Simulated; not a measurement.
# KPdS: the cost of one run

Computed with an electronic-structure code (DFT PBE, scalar-relativistic, plane waves, PAW, unless a step's input says otherwise).

2 further runs of the same task are left out: 2 set aside as unsound or not needed. Runs told in other sessions of the task aren't counted.

### Step 1. The structure to begin with

The structure is tetragonal, space group P4/nmm (No. 129). The conventional cell has a = 4.540 Å, b = 4.540 Å, c = 7.532 Å, α = 90.00°, β = 90.00°, γ = 90.00°. K (site symmetry 4mm) is surrounded by 5 S at 3.20 to 3.36 Å and 4 Pd at 3.50 Å. Around Pd (site symmetry -4m2) lie 4 S at 2.82 Å and 4 Pd at 3.21 Å. S (site symmetry 4mm) has 4 Pd at 2.82 Å and 5 K at 3.20 to 3.36 Å in its first shell of neighbours.

As a file:

```
CELL_PARAMETERS angstrom
4.54023 0.00000 0.00000
0.00000 4.54023 0.00000
0.00000 0.00000 7.53152
ATOMIC_POSITIONS crystal
K 0.00000 0.50000 0.35300
K 0.50000 0.00000 0.64700
Pd 0.00000 0.00000 0.00000
Pd 0.50000 0.50000 0.00000
S 0.00000 0.50000 0.77830
S 0.50000 0.00000 0.22170
```

This is candidate A: LiBeAs type (P4/nmm, No. 129).

(A quick probe on a coarse mesh, which set the mesh and smearing, is not shown.)

### Step 3. Coarse relaxation (candidate A)

File input.yaml:

```yaml
crystal:
  lattice:
    - [4.540226692, 0.0, 0.0]
    - [0.0, 4.540226692, 0.0]
    - [0.0, 0.0, 7.5315203515]
  atoms:
    - { symbol: K, position: [0.0, 0.5, 0.353] }
    - { symbol: K, position: [0.5, 0.0, 0.647] }
    - { symbol: Pd, position: [0.0, 0.0, 0.0], spin: 0.66 }
    - { symbol: Pd, position: [0.5, 0.5, 0.0], spin: 0.66 }
    - { symbol: S, position: [0.0, 0.5, 0.7783], spin: 0.27 }
    - { symbol: S, position: [0.5, 0.0, 0.2217], spin: 0.27 }
basis:
  ecutwfc: 420
kpoints:
  mp_grid: { grid: [4, 4, 2] }
hamiltonian:
  xc: pbe
scf:
  occupations: { method: gaussian, width: 0.1 }
  lower_state_search: "off"
output:
  forces: true
  stress: true
  eigenvalues: true
  populations: true
magnetization:
  spin_polarized: true
relax:
  adjacent_minimum: "off"
  f_tol: 0.04
  max_steps: 70
  cell: { stress_tol: 0.4 }
```

Run with:

```console
$ dft run input.yaml --threads 1 --pin off --max-ram 2560MiB --backend cpu --events-out ev --progress --plain --runs-dir out
```

**Question.** How long does this run take on 1 thread of Arm Neoverse V2, shared host, and how much memory does it need?

About 85 s, with a peak of 0.47 GiB.
